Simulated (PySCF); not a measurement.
# C₃H₈FNSi: core binding energies at several levels of theory, part 3 of 4

PySCF 2.14.0. Atoms count from 0. Earlier steps stand in the parts before.

## 7. Core-electron binding energies: HF, X2C

What the job is given:

```
{"job": {"kind": "xps", "xc": "HF"}, "charge": 0, "multiplicity": 1}
C     -1.578861     0.772659    -1.078180
C     -1.012167    -0.062195    -0.198357
C     -1.762374    -1.248246     0.326540
F     -3.035072    -1.328206    -0.173223
Si     0.749288     0.231405     0.394254
N      1.842538    -0.355417    -0.813724
H     -2.599743     0.606708    -1.437261
H     -1.046089     1.646203    -1.466061
H     -1.821556    -1.204038     1.429699
H     -1.231075    -2.185040     0.070561
H      0.870195    -0.420436     1.745979
H      1.001000     1.691541     0.580197
H      1.627707    -1.222621    -1.293164
H      2.843483    -0.255817    -0.685341
```

Method: delta-SCF UKS HF, pcX-2 on the ionised atom, pcseg-1 elsewhere, spin-free X2C.

The program printed:

```text
ground state, core basis on atom 0 (C), 159 functions
  cycle   1  E = -561.60879397  |g| = 5.86e-01
  cycle   2  E = -561.69068682  |g| = 3.04e-01
  cycle   3  E = -561.70846653  |g| = 7.29e-02
  cycle   4  E = -561.71013074  |g| = 1.67e-02
  cycle   5  E = -561.71021290  |g| = 3.49e-03
  cycle   6  E = -561.71021914  |g| = 1.47e-03
  cycle   7  E = -561.71022007  |g| = 4.39e-04
  E(ground) = -561.71022007 Eh
hole in C 1s of atom 0
  cycle   1  E = -550.46568444  |g| = 1.49e+00
  cycle   2  E = -550.78601429  |g| = 8.72e-01
  cycle   3  E = -551.03687937  |g| = 1.25e-01
  cycle   4  E = -551.04508183  |g| = 4.09e-02
  cycle   5  E = -551.04645927  |g| = 2.27e-02
  cycle   6  E = -551.04779578  |g| = 1.54e-02
  cycle   7  E = -551.04861061  |g| = 1.19e-02
  cycle   8  E = -551.04932598  |g| = 8.98e-03
  cycle   9  E = -551.05000626  |g| = 3.79e-03
  cycle  10  E = -551.05011549  |g| = 1.27e-03
  cycle  11  E = -551.05012071  |g| = 5.16e-04
  cycle  12  E = -551.05012129  |g| = 2.09e-04
  E(ion) = -551.05012129 Eh   <S^2> = 0.9247   hole on atom = 1.000   binding energy = 290.076 eV
ground state, core basis on atom 1 (C), 159 functions
  cycle   1  E = -561.71416569  |g| = 2.93e-02
  cycle   2  E = -561.71426618  |g| = 6.51e-03
  cycle   3  E = -561.71427443  |g| = 3.77e-03
  cycle   4  E = -561.71427780  |g| = 3.41e-04
  E(ground) = -561.71427780 Eh
hole in C 1s of atom 1
  cycle   1  E = -550.48107642  |g| = 1.50e+00
  cycle   2  E = -550.76635168  |g| = 9.23e-01
  cycle   3  E = -551.05064481  |g| = 1.42e-01
  cycle   4  E = -551.06005608  |g| = 4.08e-02
  cycle   5  E = -551.06133968  |g| = 2.22e-02
  cycle   6  E = -551.06254952  |g| = 1.67e-02
  cycle   7  E = -551.06357515  |g| = 1.35e-02
  cycle   8  E = -551.06478041  |g| = 1.07e-02
  cycle   9  E = -551.06583950  |g| = 5.08e-03
  cycle  10  E = -551.06605404  |g| = 1.66e-03
  cycle  11  E = -551.06606041  |g| = 5.54e-04
  cycle  12  E = -551.06606146  |g| = 2.45e-04
  E(ion) = -551.06606146 Eh   <S^2> = 0.9783   hole on atom = 1.000   binding energy = 289.753 eV
ground state, core basis on atom 2 (C), 159 functions
  cycle   1  E = -561.71374277  |g| = 3.23e-02
  cycle   2  E = -561.71388656  |g| = 7.55e-03
  cycle   3  E = -561.71389957  |g| = 3.29e-03
  cycle   4  E = -561.71390218  |g| = 5.86e-04
  cycle   5  E = -561.71390236  |g| = 2.47e-04
  E(ground) = -561.71390236 Eh
hole in C 1s of atom 2
  cycle   1  E = -550.39098718  |g| = 1.49e+00
  cycle   2  E = -550.72284603  |g| = 8.07e-01
  cycle   3  E = -550.92577246  |g| = 1.54e-01
  cycle   4  E = -550.93441234  |g| = 4.85e-02
  cycle   5  E = -550.93554940  |g| = 1.88e-02
  cycle   6  E = -550.93615133  |g| = 1.20e-02
  cycle   7  E = -550.93655366  |g| = 5.85e-03
  cycle   8  E = -550.93664721  |g| = 3.04e-03
  cycle   9  E = -550.93667659  |g| = 2.09e-03
  cycle  10  E = -550.93669353  |g| = 1.62e-03
  cycle  11  E = -550.93670800  |g| = 1.42e-03
  cycle  12  E = -550.93671959  |g| = 1.35e-03
  cycle  13  E = -550.93673672  |g| = 1.27e-03
  cycle  14  E = -550.93679084  |g| = 9.85e-04
  cycle  15  E = -550.93683197  |g| = 6.23e-04
  cycle  16  E = -550.93683723  |g| = 2.66e-04
  E(ion) = -550.93683723 Eh   <S^2> = 0.8236   hole on atom = 1.000   binding energy = 293.259 eV
ground state, core basis on atom 3 (F), 159 functions
  cycle   1  E = -561.76356641  |g| = 3.89e-02
  cycle   2  E = -561.76365889  |g| = 9.01e-03
  cycle   3  E = -561.76366924  |g| = 4.96e-03
  cycle   4  E = -561.76367304  |g| = 6.02e-04
  cycle   5  E = -561.76367324  |g| = 1.86e-04
  E(ground) = -561.76367324 Eh
hole in F 1s of atom 3
  cycle   1  E = -535.45981315  |g| = 2.56e+00
  cycle   2  E = -536.12819981  |g| = 1.17e+00
  cycle   3  E = -536.34935010  |g| = 8.49e-02
  cycle   4  E = -536.35126220  |g| = 2.06e-02
  cycle   5  E = -536.35150210  |g| = 1.17e-02
  cycle   6  E = -536.35158863  |g| = 3.27e-03
  cycle   7  E = -536.35159834  |g| = 9.82e-04
  cycle   8  E = -536.35159925  |g| = 3.79e-04
  E(ion) = -536.35159925 Eh   <S^2> = 0.7614   hole on atom = 1.000   binding energy = 691.498 eV
ground state, core basis on atom 4 (Si), 170 functions
  cycle   1  E = -561.78230957  |g| = 8.80e-02
  cycle   2  E = -561.78279109  |g| = 3.09e-02
  cycle   3  E = -561.78292250  |g| = 1.07e-02
  cycle   4  E = -561.78294156  |g| = 9.61e-04
  cycle   5  E = -561.78294200  |g| = 4.62e-04
  E(ground) = -561.78294200 Eh
hole in Si 1s of atom 4
  cycle   1  E = -492.83260732  |g| = 4.32e+00
  cycle   2  E = -493.76738690  |g| = 1.01e+00
  cycle   3  E = -493.87373368  |g| = 1.08e-01
  cycle   4  E = -493.87776285  |g| = 3.70e-02
  cycle   5  E = -493.87841910  |g| = 8.00e-03
  cycle   6  E = -493.87848220  |g| = 3.86e-03
  cycle   7  E = -493.87850258  |g| = 1.73e-03
  cycle   8  E = -493.87850942  |g| = 9.35e-04
  cycle   9  E = -493.87851174  |g| = 5.74e-04
  cycle  10  E = -493.87851297  |g| = 4.21e-04
  E(ion) = -493.87851297 Eh   <S^2> = 0.7544   hole on atom = 1.000   binding energy = 1847.774 eV
hole in Si 2p of atom 4
  cycle   1  E = -557.54669470  |g| = 1.21e+00
  cycle   2  E = -557.82585150  |g| = 4.12e-01
  cycle   3  E = -557.86258525  |g| = 4.83e-02
  cycle   4  E = -557.86370152  |g| = 2.26e-02
  cycle   5  E = -557.86400749  |g| = 6.89e-03
  cycle   6  E = -557.86407544  |g| = 3.79e-03
  cycle   7  E = -557.86410050  |g| = 1.58e-03
  cycle   8  E = -557.86410582  |g| = 7.22e-04
  cycle   9  E = -557.86410697  |g| = 3.37e-04
  E(ion) = -557.86410697 Eh   <S^2> = 0.7577   hole on atom = 1.002   binding energy = 106.637 eV
  2p3/2 = 106.444 eV   2p1/2 = 107.039 eV
ground state, core basis on atom 5 (N), 159 functions
  cycle   1  E = -561.72308147  |g| = 3.01e-02
  cycle   2  E = -561.72317831  |g| = 4.94e-03
  cycle   3  E = -561.72318426  |g| = 2.49e-03
  cycle   4  E = -561.72318566  |g| = 4.46e-04
  E(ground) = -561.72318566 Eh
hole in N 1s of atom 5
  cycle   1  E = -546.17308721  |g| = 1.84e+00
  cycle   2  E = -546.60423477  |g| = 9.89e-01
  cycle   3  E = -546.85921312  |g| = 1.02e-01
  cycle   4  E = -546.86288565  |g| = 2.07e-02
  cycle   5  E = -546.86340447  |g| = 1.10e-02
  cycle   6  E = -546.86358479  |g| = 4.77e-03
  cycle   7  E = -546.86361593  |g| = 1.72e-03
  cycle   8  E = -546.86362060  |g| = 7.46e-04
  cycle   9  E = -546.86362130  |g| = 3.71e-04
  E(ion) = -546.86362130 Eh   <S^2> = 0.7752   hole on atom = 1.000   binding energy = 404.349 eV
```

Wall time 39 s (1 thread of Arm Neoverse V2, shared host); peak memory 0.75 GiB.

Binding energies by hole, beside the orbital energy of the ground state; the difference holds orbital relaxation and, for a density functional, its self-interaction error:

```tsv
hole	stands for	environment	ΔSCF (eV; 2p as the shell's mean)	−ε (eV)	⟨S²⟩
C1s on C0	C0	terminal =CH2 carbon	290.08 (doubtful)	306.0	0.925
C1s on C1	C1	fully substituted alkene carbon	289.75 (doubtful)	305.7	0.978
C1s on C2	C2	allylic sp3 CH2 bonded to F	293.26	308.1	0.824
F1s on F3	F3	fluorine on an sp3 carbon	691.50	715.8	0.761
Si1s on Si4	Si4	silicon bonded to C, N, 2 H	1847.77	1876.2	0.754
Si2p on Si4	Si4	silicon bonded to C, N, 2 H	106.64	115.3	0.758
N1s on N5	N5	nitrogen bonded to Si, 2 H	404.35	423.1	0.775
```

Doubtful: the ion did not converge, its hole moved, or its ⟨S²⟩ is well above 0.75.

With the spin-orbit splitting: Si4 2p3/2 106.44, 2p1/2 107.04 eV. The table gives each 2p level as the mean over the whole 2p shell (two parts 2p3/2, one part 2p1/2), which differs a little from the single hole in the log.

## 8. Core-electron binding energies: SCAN, X2C

Settings changed since step 7:

```diff
@@ -1,2 +1,2 @@
-{"job": {"kind": "xps", "xc": "HF"}, "charge": 0, "multiplicity": 1}
+{"job": {"kind": "xps", "basis": "pcX-1"}, "charge": 0, "multiplicity": 1}
 C     -1.578861     0.772659    -1.078180
```

With the program's defaults for keys left out, this is: delta-SCF UKS SCAN, pcX-1 on the ionised atom, pcseg-1 elsewhere, spin-free X2C.

The program printed:

```text
ground state, core basis on atom 0 (C), 138 functions
  cycle   1  E = -563.64929843  |g| = 6.49e-01
  cycle   2  E = -563.52443391  |g| = 9.95e-01
  cycle   3  E = -563.73576915  |g| = 1.09e-01
  cycle   4  E = -563.73798630  |g| = 6.13e-02
  cycle   5  E = -563.73888865  |g| = 2.09e-02
  cycle   6  E = -563.73899192  |g| = 6.79e-03
  cycle   7  E = -563.73900370  |g| = 1.25e-03
  cycle   8  E = -563.73900483  |g| = 4.43e-04
  E(ground) = -563.77717413 Eh
hole in C 1s of atom 0
  cycle   1  E = -552.49126485  |g| = 1.50e+00
  cycle   2  E = -550.51809957  |g| = 2.13e+00
  cycle   3  E = -552.65651289  |g| = 8.91e-01
  cycle   4  E = -553.00808424  |g| = 3.61e-01
  cycle   5  E = -553.05430575  |g| = 1.93e-01
  cycle   6  E = -553.07029353  |g| = 6.64e-02
  cycle   7  E = -553.07217810  |g| = 1.67e-02
  cycle   8  E = -553.07231841  |g| = 5.53e-03
  cycle   9  E = -553.07234105  |g| = 3.24e-03
  cycle  10  E = -553.07235210  |g| = 1.75e-03
  cycle  11  E = -553.07235581  |g| = 7.70e-04
  cycle  12  E = -553.07235672  |g| = 4.04e-04
  E(ion) = -553.10990483 Eh   <S^2> = 0.7881   hole on atom = 1.000   binding energy = 290.271 eV
ground state, core basis on atom 1 (C), 138 functions
  cycle   1  E = -563.73864450  |g| = 6.18e-02
  cycle   2  E = -563.73490448  |g| = 1.31e-01
  cycle   3  E = -563.73954972  |g| = 9.75e-03
  cycle   4  E = -563.73957262  |g| = 5.37e-03
  cycle   5  E = -563.73957787  |g| = 1.66e-03
  cycle   6  E = -563.73957837  |g| = 3.85e-04
  E(ground) = -563.77809248 Eh
hole in C 1s of atom 1
  cycle   1  E = -552.49249932  |g| = 1.52e+00
  cycle   2  E = -549.97842449  |g| = 2.35e+00
  cycle   3  E = -552.64009172  |g| = 9.00e-01
  cycle   4  E = -553.01513764  |g| = 3.55e-01
  cycle   5  E = -553.05808206  |g| = 1.79e-01
  cycle   6  E = -553.07204102  |g| = 6.62e-02
  cycle   7  E = -553.07436958  |g| = 1.35e-02
  cycle   8  E = -553.07452514  |g| = 5.48e-03
  cycle   9  E = -553.07458414  |g| = 4.68e-03
  cycle  10  E = -553.07461860  |g| = 2.81e-03
  cycle  11  E = -553.07463918  |g| = 2.01e-03
  cycle  12  E = -553.07465288  |g| = 1.03e-03
  cycle  13  E = -553.07465705  |g| = 5.99e-04
  cycle  14  E = -553.07465814  |g| = 2.37e-04
  E(ion) = -553.11207011 Eh   <S^2> = 0.8147   hole on atom = 1.000   binding energy = 290.237 eV
ground state, core basis on atom 2 (C), 138 functions
  cycle   1  E = -563.73768982  |g| = 4.57e-02
  cycle   2  E = -563.73676209  |g| = 7.43e-02
  cycle   3  E = -563.73809436  |g| = 1.41e-02
  cycle   4  E = -563.73814286  |g| = 6.09e-03
  cycle   5  E = -563.73815154  |g| = 1.72e-03
  cycle   6  E = -563.73815146  |g| = 2.82e-04
  E(ground) = -563.77584802 Eh
hole in C 1s of atom 2
  cycle   1  E = -552.41453651  |g| = 1.50e+00
  cycle   2  E = -549.11108779  |g| = 2.62e+00
  cycle   3  E = -552.49561098  |g| = 1.02e+00
  cycle   4  E = -552.89820646  |g| = 4.09e-01
  cycle   5  E = -552.95703965  |g| = 1.52e-01
  cycle   6  E = -552.96242017  |g| = 7.60e-02
  cycle   7  E = -552.96474706  |g| = 1.69e-02
  cycle   8  E = -552.96485608  |g| = 1.03e-02
  cycle   9  E = -552.96491377  |g| = 3.93e-03
  cycle  10  E = -552.96492397  |g| = 1.33e-03
  cycle  11  E = -552.96492739  |g| = 5.79e-04
  cycle  12  E = -552.96492807  |g| = 3.92e-04
  E(ion) = -553.00305929 Eh   <S^2> = 0.7716   hole on atom = 1.000   binding energy = 293.143 eV
ground state, core basis on atom 3 (F), 138 functions
  cycle   1  E = -563.73549211  |g| = 4.57e-02
  cycle   2  E = -563.73522739  |g| = 4.88e-02
  cycle   3  E = -563.73575525  |g| = 1.62e-02
  cycle   4  E = -563.73578897  |g| = 9.50e-03
  cycle   5  E = -563.73581008  |g| = 1.73e-03
  cycle   6  E = -563.73581032  |g| = 3.34e-04
  E(ground) = -563.77577670 Eh
hole in F 1s of atom 3
  cycle   1  E = -537.40697404  |g| = 2.57e+00
  cycle   2  E = -535.50916977  |g| = 2.56e+00
  cycle   3  E = -537.35877549  |g| = 1.31e+00
  cycle   4  E = -538.23920171  |g| = 3.31e-01
  cycle   5  E = -538.24836814  |g| = 2.44e-01
  cycle   6  E = -538.27457396  |g| = 1.01e-01
  cycle   7  E = -538.27977272  |g| = 2.86e-02
  cycle   8  E = -538.28017681  |g| = 5.81e-03
  cycle   9  E = -538.28019395  |g| = 7.43e-04
  cycle  10  E = -538.28019407  |g| = 4.26e-04
  E(ion) = -538.32543835 Eh   <S^2> = 0.7565   hole on atom = 1.000   binding energy = 692.539 eV
ground state, core basis on atom 4 (Si), 150 functions
  cycle   1  E = -563.83710939  |g| = 1.84e-01
  cycle   2  E = -563.83686595  |g| = 6.23e-02
  cycle   3  E = -563.83648616  |g| = 7.32e-02
  cycle   4  E = -563.83739167  |g| = 1.13e-02
  cycle   5  E = -563.83740615  |g| = 6.46e-03
  cycle   6  E = -563.83741940  |g| = 2.90e-04
  E(ground) = -563.83362697 Eh
hole in Si 1s of atom 4
  cycle   1  E = -494.90444915  |g| = 4.35e+00
  cycle   2  E = -494.96666576  |g| = 2.12e+00
  cycle   3  E = -495.47452558  |g| = 9.00e-01
  cycle   4  E = -495.84452318  |g| = 4.51e-01
  cycle   5  E = -495.93656151  |g| = 1.95e-01
  cycle   6  E = -495.95653627  |g| = 4.36e-02
  cycle   7  E = -495.95735499  |g| = 1.76e-02
  cycle   8  E = -495.95750225  |g| = 6.66e-03
  cycle   9  E = -495.95751969  |g| = 3.21e-03
  cycle  10  E = -495.95752441  |g| = 6.03e-04
  cycle  11  E = -495.95752483  |g| = 2.30e-04
  E(ion) = -495.96252773 Eh   <S^2> = 0.7521   hole on atom = 1.000   binding energy = 1846.867 eV
hole in Si 2p of atom 4
  cycle   1  E = -559.56290106  |g| = 1.23e+00
  cycle   2  E = -559.38675396  |g| = 1.12e+00
  cycle   3  E = -559.78714933  |g| = 4.07e-01
  cycle   4  E = -559.86715961  |g| = 1.75e-01
  cycle   5  E = -559.88082353  |g| = 6.92e-02
  cycle   6  E = -559.88329815  |g| = 2.02e-02
  cycle   7  E = -559.88351604  |g| = 4.83e-03
  cycle   8  E = -559.88352334  |g| = 3.05e-03
  cycle   9  E = -559.88352687  |g| = 6.43e-04
  cycle  10  E = -559.88352608  |g| = 2.53e-04
  E(ion) = -559.89175340 Eh   <S^2> = 0.7518   hole on atom = 1.003   binding energy = 107.264 eV
  2p3/2 = 107.070 eV   2p1/2 = 107.691 eV
ground state, core basis on atom 5 (N), 138 functions
  cycle   1  E = -563.73830055  |g| = 5.29e-02
  cycle   2  E = -563.73758195  |g| = 7.72e-02
  cycle   3  E = -563.73888106  |g| = 1.09e-02
  cycle   4  E = -563.73890180  |g| = 5.66e-03
  cycle   5  E = -563.73890768  |g| = 2.64e-03
  cycle   6  E = -563.73891030  |g| = 3.07e-04
  E(ground) = -563.77530600 Eh
hole in N 1s of atom 5
  cycle   1  E = -548.17374392  |g| = 1.85e+00
  cycle   2  E = -547.11435566  |g| = 2.16e+00
  cycle   3  E = -548.74182589  |g| = 5.08e-01
  cycle   4  E = -548.81726407  |g| = 2.89e-01
  cycle   5  E = -548.85945244  |g| = 1.09e-01
  cycle   6  E = -548.86407464  |g| = 6.12e-02
  cycle   7  E = -548.86605887  |g| = 7.33e-03
  cycle   8  E = -548.86609151  |g| = 3.37e-03
  cycle   9  E = -548.86609713  |g| = 1.41e-03
  cycle  10  E = -548.86609956  |g| = 5.23e-04
  cycle  11  E = -548.86609923  |g| = 2.95e-04
  E(ion) = -548.90162784 Eh   <S^2> = 0.7641   hole on atom = 1.000   binding energy = 404.733 eV
```

It took 48 s on 1 thread of Arm Neoverse V2, shared host; peak memory 0.48 GiB.

The holes in one table. −ε is the ground-state orbital energy:

```tsv
hole	stands for	environment	ΔSCF (eV; 2p as the shell's mean)	−ε (eV)	⟨S²⟩
C1s on C0	C0	terminal =CH2 carbon	290.27	273.7	0.788
C1s on C1	C1	fully substituted alkene carbon	290.24	273.7	0.815
C1s on C2	C2	allylic sp3 CH2 bonded to F	293.14	275.8	0.772
F1s on F3	F3	fluorine on an sp3 carbon	692.54	665.9	0.756
Si1s on Si4	Si4	silicon bonded to C, N, 2 H	1846.87	1793.6	0.752
Si2p on Si4	Si4	silicon bonded to C, N, 2 H	107.28	96.4	0.752
N1s on N5	N5	nitrogen bonded to Si, 2 H	404.73	385.4	0.764
```

With the spin-orbit splitting: Si4 2p3/2 107.07, 2p1/2 107.69 eV. The table gives each 2p level as the mean over the whole 2p shell (two parts 2p3/2, one part 2p1/2), which differs a little from the single hole in the log.

[end of part 3 of 4]
